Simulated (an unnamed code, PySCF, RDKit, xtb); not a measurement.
# Solving CH2BOZn, step by step, part 2 of 2

Given the formula CH2BOZn (odd number of electrons) and nothing else, which arrangement of the atoms is the most stable in the gas at 400 K, and what are its properties?

xtb, the unnamed code and PySCF; isolated molecules. Earlier steps stand in the parts before.

### 11 c663b at CCSD(T)/def2-SVP

Contents of input.yaml:

```yaml
crystal:
  periodic: [false, false, false]
  atoms:
    - {symbol: C, position_ang: [-1.417916, -2.536908, -1.546942]}
    - {symbol: B, position_ang: [-2.287077, -2.279276, -2.738246]}
    - {symbol: O, position_ang: [-3.036655, -2.041010, -3.662268]}
    - {symbol: Zn, position_ang: [-1.889178, -2.016315, 0.257944]}
    - {symbol: H, position_ang: [-0.465758, -3.051558, -1.737304]}
    - {symbol: H, position_ang: [-2.247559, -1.610254, 1.696057]}
basis:
  gaussian: {orbitals: def2-SVP}
magnetization: {spin_polarized: true, initial_magnetization: 1}
correlation: {method: ccsd_t, frozen_orbitals: {C: 1, Zn: 5, H: 0, B: 1, O: 1}}
scf: {omitted_lower_state_checks: [cluster_reference]}
```

Command:

```
$ dft run input.yaml --threads 2 --pin off --max-ram 4350MiB --events-out events.jsonl --progress --plain --runs-dir runs
```

The log of the run (excerpt; [...] marks lines left out):

```text
Warning: RAYON_NUM_THREADS=2 ignored (pool sized by the plan → 2); use --threads N
Functional definition: HF
  name "HF"
[...]
819 factors; integrals over basis functions are off by at most 9.4e-4 eV
[...]
mean field -52137.97817017 eV, -1916.0353573629 hartree, gradient 2.2e-6 eV, S^2 0.766206; 0 other end points of the search recorded, 0 dependent functions left out
8 core orbitals not correlated: weight in the atoms' cores, before any rotation towards them, 1.000 or more for the frozen orbitals, at most 0.000 for the correlated occupied ones
reference -52137.97817017 eV, -1916.0353573629 hartree; 18, 17 occupied and 57, 58 virtual orbitals, 819 factors
second order -20.19044241 eV of doubles, -0.00000000 eV of singles
cycle   1  -19.20233215 eV  change    9.9e-1 eV  update   1.4e-1
[...]
cycle  11  -20.04636831 eV  change    4.0e-5 eV  update   3.3e-5
perturbative correction -0.65606821 eV, -0.0241100619 hartree
Total energy: -52158.68060669 eV, -1916.7961578724 hartree
Checks for a lower state left out: cluster_reference
```

Run time: 15 s. Hardware: 2 threads of Arm Neoverse V2, shared host.

### 12 Putting it together

Energies in kcal/mol from c677; G adds the thermal terms to the CCSD(T)/def2-SVP + MP2/def2-TZVPP - MP2/def2-SVP energy. The columns left of the relaxed level are at the tight-binding geometries.

```csv
label,SMILES,spin,GFN2-xTB,HF/STO-3G,r2SCAN-D4/def2-SVP,PBE0-D3(BJ)/def2-SVP,HF/def2-SVP,MP2/def2-SVP,CCSD(T)/def2-SVP + MP2/def2-TZVPP - MP2/def2-SVP,G,share at equilibrium,T1
c677,O=B[CH2][Zn],doublet,0.0,0.0,0.0,0.0,0.0,0.0,0.0,0.0,100.0 %,0.016
c663b,O=B[CH][ZnH],doublet,30.0,45.9,17.5,24.3,20.8,25.4,23.6,20.0,< 0.1 %,0.017
```

Lowest found: c677, `O=B[CH2][Zn]`, a doublet of point group Cs. Bond lengths: C1–B2 1.511 Å, B2–O3 1.211 Å, C1–Zn4 2.041 Å, C1–H5 1.101 Å, C1–H6 1.101 Å. Angles: C1–B2–O3 176.3°, B2–C1–Zn4 108.5°, B2–C1–H5 112.5°, B2–C1–H6 112.5°, Zn4–C1–H5 106.5°, Zn4–C1–H6 106.5°, H5–C1–H6 110.0°.

```xyz
6

C     0.4666    0.3783   -0.0332
B     0.9477   -0.8160   -0.8245
O     1.2591   -1.7965   -1.4637
Zn   -1.5629    0.2592    0.1487
H     0.6793    1.3326   -0.5396
H     0.8714    0.3960    0.9906
```

### 13 Density, orbitals and dipole (PBE0/def2-TZVPD)

Contents of input.yaml:

```yaml
crystal:
  periodic: [false, false, false]
  atoms:
    - {symbol: C, position_ang: [0.466606, 0.378265, -0.033222]}
    - {symbol: B, position_ang: [0.947651, -0.815982, -0.824534]}
    - {symbol: O, position_ang: [1.259072, -1.796481, -1.463734]}
    - {symbol: Zn, position_ang: [-1.562947, 0.259184, 0.148675]}
    - {symbol: H, position_ang: [0.679314, 1.332588, -0.539646]}
    - {symbol: H, position_ang: [0.871415, 0.396005, 0.990623]}
basis:
  gaussian: {orbitals: def2-TZVPD}
magnetization: {spin_polarized: true, initial_magnetization: 1}
output: {forces: true, orbitals: {seedname: orbitals}}
hamiltonian: {xc: {name: PBE0}}
```

Command:

```
$ dft run input.yaml --threads 2 --pin off --max-ram 4350MiB --events-out events.jsonl --progress --plain --runs-dir runs
```

The log of the run (excerpt; [...] marks lines left out):

```text
Warning: RAYON_NUM_THREADS=2 ignored (pool sized by the plan → 2); use --threads N
[... 2 set-up lines as earlier in the session ...]
[...]
1162 factors; their error is unknown
[...]
mean field -52203.52588429 eV, -1918.4441914269 hartree, gradient 7.5e-5 eV, S^2 0.754696; 0 other end points of the search recorded, 0 dependent functions left out
[...]
reference -52203.52592571 eV, -1918.4441929489 hartree; 26, 25 occupied and 157, 158 virtual orbitals, 1162 factors
Total energy: -52203.52592571 eV, -1918.4441929489 hartree
Atom 0 at     0.466606     0.378265    -0.033222 Å, force     0.250059     0.120669     0.042463 eV/Å
Atom 1 at     0.947651    -0.815982    -0.824534 Å, force    -0.019445     0.028050     0.019609 eV/Å
Atom 2 at     1.259072    -1.796481    -1.463734 Å, force    -0.021951     0.077349     0.050096 eV/Å
Atom 3 at    -1.562947     0.259184     0.148675 Å, force    -0.016439     0.010904     0.008737 eV/Å
Atom 4 at     0.679314     1.332588    -0.539646 Å, force    -0.069075    -0.250304     0.154923 eV/Å
Atom 5 at     0.871415     0.396005     0.990623 Å, force    -0.123149     0.013332    -0.275828 eV/Å
Dipole moment:    -0.408072     0.672963     0.463107 e Å
```

Run time: 6.6 s. Hardware: 2 threads of Arm Neoverse V2, shared host.

### 14 Frequencies after a tight-binding relaxation (GFN2-xTB)

Contents of start.xyz:

```xyz
6
c677
C      0.466606     0.378265    -0.033222
B      0.947651    -0.815982    -0.824534
O      1.259072    -1.796481    -1.463734
Zn    -1.562947     0.259184     0.148675
H      0.679314     1.332588    -0.539646
H      0.871415     0.396005     0.990623
```

Command:

```
$ xtb start.xyz --gfn 2 --ohess tight --uhf 1
```

The log of the run (excerpt; [...] marks lines left out):

```text
* xtb version 6.7.1
[...]
          :  # basis functions                  18          :
[...]
          :  # electrons                        17          :
[...]
          :  Hamiltonian                  GFN2-xTB          :
[...]
          :  net charge                          0          :
          :  unpaired electrons                  1          :
[...]
   *** convergence criteria satisfied after 12 iterations ***
[...]
   *** GEOMETRY OPTIMIZATION CONVERGED AFTER 10 ITERATIONS ***
[...]
   *** convergence criteria satisfied after 3 iterations ***
[...]
         ::                     SUMMARY                     ::
         :::::::::::::::::::::::::::::::::::::::::::::::::::::
         :: total energy              -9.003775020239 Eh    ::
         :: gradient norm              0.000053416488 Eh/a0 ::
         :: HOMO-LUMO gap              4.923542591580 eV    ::
         ::.................................................::
         :: SCC energy                -9.109969528451 Eh    ::
         :: -> isotropic ES            0.065376797126 Eh    ::
         :: -> anisotropic ES          0.002569639766 Eh    ::
         :: -> anisotropic XC          0.000529915133 Eh    ::
         :: -> dispersion             -0.003454049213 Eh    ::
         :: repulsion energy           0.106194508212 Eh    ::
         :: add. restraining           0.000000000000 Eh    ::
         :: total charge               0.000000000000 e     ::
         :::::::::::::::::::::::::::::::::::::::::::::::::::::
[...]
         9        1.0000           -0.3145280              -8.5587 (HOMO)
        10                         -0.1335914              -3.6352 (LUMO)
[...]
     #   Z          covCN         q      C6AA      α(0)
     1   6          3.471    -0.234    27.738     7.898
     2   5          1.697     0.361    34.001    12.288
     3   8          0.789    -0.418    22.076     6.298
     4  30          0.720     0.202   329.659    43.611
     5   1          0.925     0.045     2.387     2.416
     6   1          0.925     0.045     2.387     2.416
[...]
          | TOTAL ENERGY               -9.003775020232 Eh   |
          | TOTAL ENTHALPY             -8.966516839483 Eh   |
          | TOTAL FREE ENERGY          -9.002049236634 Eh   |
          | GRADIENT NORM               0.000053140446 Eh/α |
[...]
```

### 15 Electronic excitations (TD-B3LYP/def2-SVPD)

Contents of run.py:

```python
from pyscf import gto, dft, tdscf

system = gto.M(
    atom='''
C      0.466606     0.378265    -0.033222
B      0.947651    -0.815982    -0.824534
O      1.259072    -1.796481    -1.463734
Zn    -1.562947     0.259184     0.148675
H      0.679314     1.332588    -0.539646
H      0.871415     0.396005     0.990623
''',
    basis='def2-svpd',
    max_memory=3100,
    verbose=3,
    spin=1,
)

mf = dft.UKS(system, xc='b3lyp')
mf = mf.density_fit(auxbasis='def2-universal-jkfit')
mf.max_cycle = 100
mf.grids.level = 2
mf.kernel()
if not mf.converged:
    mf = mf.newton().run(mf.mo_coeff, mf.mo_occ)

energy = mf.e_tot
print('Final energy', energy)

td = tdscf.TDA(mf)
td.nstates = 5
td.kernel()
td.analyze()
roots = td.e * 27.211386
osc = td.oscillator_strength()
print('state   eV      nm      f')
for i, (w, f) in enumerate(zip(roots, osc), 1):
    print('%3d %9.4f %8.1f %9.5f' % (i, w, 1239.842 / w, f))
```

Command:

```
$ OMP_NUM_THREADS=2 python run.py
```

The log of the run:

```text
WARN: HOMO -0.160176089975462 >= LUMO -0.160176089975462

converged SCF energy = -1918.5139532133  <S^2> = 0.75353215  2S+1 = 2.003529
Final energy -1918.513953213297
Excitation energies (eV)
[3.33421761 3.33969625 4.01857716 4.83740942 4.85824172]

** Excitation energies and oscillator strengths **
state   eV      nm      f
  1    3.3342    371.9   0.07644
  2    3.3397    371.2   0.06381
  3    4.0186    308.5   0.05977
  4    4.8374    256.3   0.18749
  5    4.8582    255.2   0.00000
```

The roots found:

```csv
excited state,energy (eV),strength
1,3.334,0.0764
2,3.340,0.0638
3,4.019,0.0598
4,4.837,0.1875
5,4.858,0.0000
```

### 16 The cation at the same geometry (PBE0/def2-TZVPD)

Contents of input.yaml:

```yaml
crystal:
  periodic: [false, false, false]
  atoms:
    - symbol: C
      position_ang: [0.466606, 0.378265, -0.033222]
    - symbol: B
      position_ang: [0.947651, -0.815982, -0.824534]
    - symbol: O
      position_ang: [1.259072, -1.796481, -1.463734]
    - symbol: Zn
      position_ang: [-1.562947, 0.259184, 0.148675]
    - symbol: H
      position_ang: [0.679314, 1.332588, -0.539646]
    - symbol: H
      position_ang: [0.871415, 0.396005, 0.990623]
basis:
  gaussian:
    orbitals: def2-TZVPD
total_charge: 1
hamiltonian:
  xc: pbe0
```

Command:

```
$ dft run input.yaml --threads 2 --pin off --max-ram 4350MiB --events-out events.jsonl --progress --plain --runs-dir runs
```

The log of the run:

```text
Warning: RAYON_NUM_THREADS=2 ignored (pool sized by the plan → 2); use --threads N
[... 2 set-up lines as earlier in the session ...]
  parameter a = 0.25
  parameter kappa = 0.804
  parameter beta = 0.06672455060314922
  exchange = (1 - a)*pbe_x(kappa = kappa, mu = beta*pi^2/3) + a*exact_x
  correlation = pbe_c(beta = beta)
1162 factors; their error is unknown
mean field evaluation 1: about -52170.5567 eV, gradient 1.1e2 eV
mean field evaluation 2: about -51833.8570 eV, gradient 2.3e2 eV
mean field evaluation 4: about -52187.9400 eV, gradient 4.9e1 eV
mean field evaluation 8: about -52195.3798 eV, gradient 8.1e-1 eV
mean field evaluation 16: about -52195.4811 eV, gradient 3.1e-4 eV
mean field -52195.48111791 eV, -1918.1485517153 hartree, gradient 4.5e-5 eV, S^2 0.000000; 0 other end points of the search recorded, 0 dependent functions left out
reference -52195.48115827 eV, -1918.1485531985 hartree; 25, 25 occupied and 158, 158 virtual orbitals, 1162 factors
Total energy: -52195.48115827 eV, -1918.1485531985 hartree
```

It took 2.6 s on 2 threads of Arm Neoverse V2, shared host.

Difference from the parent: 8.04 eV. Only this spin of the product was run; a higher spin can lie lower.

### 17 The anion at the same geometry (PBE0/def2-TZVPD)

Contents of input.yaml:

```yaml
basis:
  gaussian:
    orbitals: def2-TZVPD
crystal:
  periodic: [false, false, false]
  atoms:
    - {symbol: C, position_ang: [0.466606, 0.378265, -0.033222]}
    - {symbol: B, position_ang: [0.947651, -0.815982, -0.824534]}
    - {symbol: O, position_ang: [1.259072, -1.796481, -1.463734]}
    - {symbol: Zn, position_ang: [-1.562947, 0.259184, 0.148675]}
    - {symbol: H, position_ang: [0.679314, 1.332588, -0.539646]}
    - {symbol: H, position_ang: [0.871415, 0.396005, 0.990623]}
total_charge: -1
hamiltonian:
  xc: {name: PBE0}
scf:
  lower_state_search: "off"
```

Command:

```
$ dft run input.yaml --threads 2 --pin off --max-ram 4350MiB --events-out events.jsonl --progress --plain --runs-dir runs
```

The log of the run (excerpt; [...] marks lines left out):

```text
Warning: RAYON_NUM_THREADS=2 ignored (pool sized by the plan → 2); use --threads N
[... 2 set-up lines as earlier in the session ...]
[...]
1162 factors; their error is unknown
[...]
mean field -52204.92250334 eV, -1918.4955162302 hartree, gradient 3.3e-6 eV, S^2 0.000000; 0 other end points of the search recorded, 0 dependent functions left out
reference -52204.92253604 eV, -1918.4955174319 hartree; 26, 26 occupied and 157, 157 virtual orbitals, 1162 factors
Total energy: -52204.92253604 eV, -1918.4955174319 hartree
Checks for a lower state left out: stability, starts, cluster_reference, orbital_swaps, neighbouring_geometries, increment
```

Wall time 1.6 s (2 threads of Arm Neoverse V2, shared host).

Parent less the species with the added electron: 1.40 eV.

### 18 The quartet at the same geometry (PBE0/def2-TZVPD)

input.yaml, as its differences from that of step 17:

```diff
@@ -1,4 +1 @@
-basis:
-  gaussian:
-    orbitals: def2-TZVPD
 crystal:
@@ -12,6 +9,9 @@
     - {symbol: H, position_ang: [0.871415, 0.396005, 0.990623]}
-total_charge: -1
+basis:
+  gaussian:
+    orbitals: def2-TZVPD
+magnetization:
+  spin_polarized: true
+  initial_magnetization: 3
 hamiltonian:
   xc: {name: PBE0}
-scf:
-  lower_state_search: "off"
```

Command:

```
$ dft run input.yaml --threads 2 --pin off --max-ram 4350MiB --events-out events.jsonl --progress --plain --runs-dir runs
```

The log of the run (excerpt; [...] marks lines left out):

```text
Warning: RAYON_NUM_THREADS=2 ignored (pool sized by the plan → 2); use --threads N
[... 7 set-up lines as earlier in the session ...]
1162 factors; their error is unknown
mean field evaluation 1: about -52176.3924 eV, gradient 7.2e1 eV
mean field evaluation 2: about -51800.9311 eV, gradient 1.9e2 eV
mean field evaluation 4: about -52195.6965 eV, gradient 9.2e0 eV
mean field evaluation 8: about -52197.6255 eV, gradient 2.4e0 eV
mean field evaluation 16: about -52197.7797 eV, gradient 1.3e-2 eV
mean field evaluation 32: about -52197.8617 eV, gradient 1.6e-1 eV
mean field -52197.86421870 eV, -1918.2361290540 hartree, gradient 8.8e-6 eV, S^2 3.763742; 4 other end points of the search recorded, 0 dependent functions left out
reference -52197.86426975 eV, -1918.2361309303 hartree; 27, 24 occupied and 156, 159 virtual orbitals, 1162 factors
Total energy: -52197.86426975 eV, -1918.2361309303 hartree
```

It took 27 s on 2 threads of Arm Neoverse V2, shared host; peak memory 0.73 GiB.

It lies 5.66 eV above the doublet.

### 19 Stability of the SCF solution (PBE0/def2-SVP)

Contents of input.xyz:

```xyz
6

C      0.466606     0.378265    -0.033222
B      0.947651    -0.815982    -0.824534
O      1.259072    -1.796481    -1.463734
Zn    -1.562947     0.259184     0.148675
H      0.679314     1.332588    -0.539646
H      0.871415     0.396005     0.990623
```

Contents of job.py:

```python
# O=B[CH2][Zn]
from pyscf import gto, dft

molecule = gto.M(
    atom='input.xyz',
    verbose=3,
    max_memory=3100,
    basis='def2-svp',
    spin=1,
)

myscf = dft.UKS(molecule, xc='pbe0')
myscf = myscf.density_fit(auxbasis='def2-universal-jkfit')
myscf.max_cycle = 100
myscf.grids.level = 3
myscf.kernel()
if not myscf.converged:
    myscf = myscf.newton().run(myscf.mo_coeff, myscf.mo_occ)

e_tot = myscf.e_tot
print('E(%s) = %.9f' % ('PBE0', e_tot))
mo_i, mo_e, stable_i, stable_e = myscf.stability(internal=True, external=True, return_status=True)
print('stable: internal', stable_i, 'external', stable_e)
```

Command:

```
$ OMP_NUM_THREADS=2 python job.py
```

The log of the run:

```text
WARN: HOMO -0.156661309090042 >= LUMO -0.156661309090049

converged SCF energy = -1918.02874463004  <S^2> = 0.75397514  2S+1 = 2.0039712
E(PBE0) = -1918.028744630
<class 'pyscf.df.df_jk.DFUKS'> wavefunction is stable in the internal stability analysis
<class 'pyscf.df.df_jk.DFUKS'> wavefunction is stable in the real -> complex stability analysis
<class 'pyscf.df.df_jk.DFUKS'> wavefunction has an UHF/UKS -> GHF/GKS instability
stable: internal True external False
```

The stability test raises a flag; for an open shell a flag towards a general spinor solution can be the free rotation of the spin.

### 20 What came out

What follows sums up all 2 parts.

```
                                                       quantity                                                                     value
                                         lowest structure found                                                 O=B[CH2][Zn], doublet, Cs
                                                  next finalist                          O=B[CH][ZnH], doublet, 20.0 kcal/mol higher in G
                      share at equilibrium, among the finalists                                                                   100.0 %
                                                         funnel  112 starts, 41 minima at GFN2-xTB, 8 screening runs, 3 relaxed, 2 ranked
harmonic wavenumbers, lowest and highest (PBE0-D3(BJ)/def2-SVP)                                                          96 and 3179 cm⁻¹
                            rotational constants, same geometry                                             0.6041, 0.07096, 0.06429 cm⁻¹
                                dipole moment (PBE0/def2-TZVPD)                                                                    4.39 D
           HOMO energy (highest over α and β) (PBE0/def2-TZVPD)                                                                  -5.95 eV
            LUMO energy (lowest over α and β) (PBE0/def2-TZVPD)                                                                  -3.02 eV
                         lowest excitation (TD-B3LYP/def2-SVPD)                                                       3.33 eV (f = 0.076)
                   strongest of the states computed, same level                                                       4.84 eV (f = 0.187)
             vertical ionisation energy (to the singlet cation)                                                                   8.04 eV
                                     vertical electron affinity                                                                   1.40 eV
                                  vertical quartet less doublet                                                                  +5.66 eV
```

The search ends on `O=B[CH2][Zn]`. Among the finalists first place is clear (20.0 kcal/mol); structures outside the list aren't covered. GFN2-xTB, HF/STO-3G, r2SCAN-D4/def2-SVP, PBE0-D3(BJ)/def2-SVP, HF/def2-SVP and MP2/def2-SVP already put its bonding pattern lowest among the structures in one piece. A candidate that fell apart on refinement lay below the next finalist; fragments are not ranked, and their entropy would favour them further. The stability test raises a flag; for an open shell a flag towards a general spinor solution can be the free rotation of the spin. Lowest found is not proven lowest: the search is finite, and each finalist counts with one conformer. Patterns outside the rules of the enumeration were met only by chance.
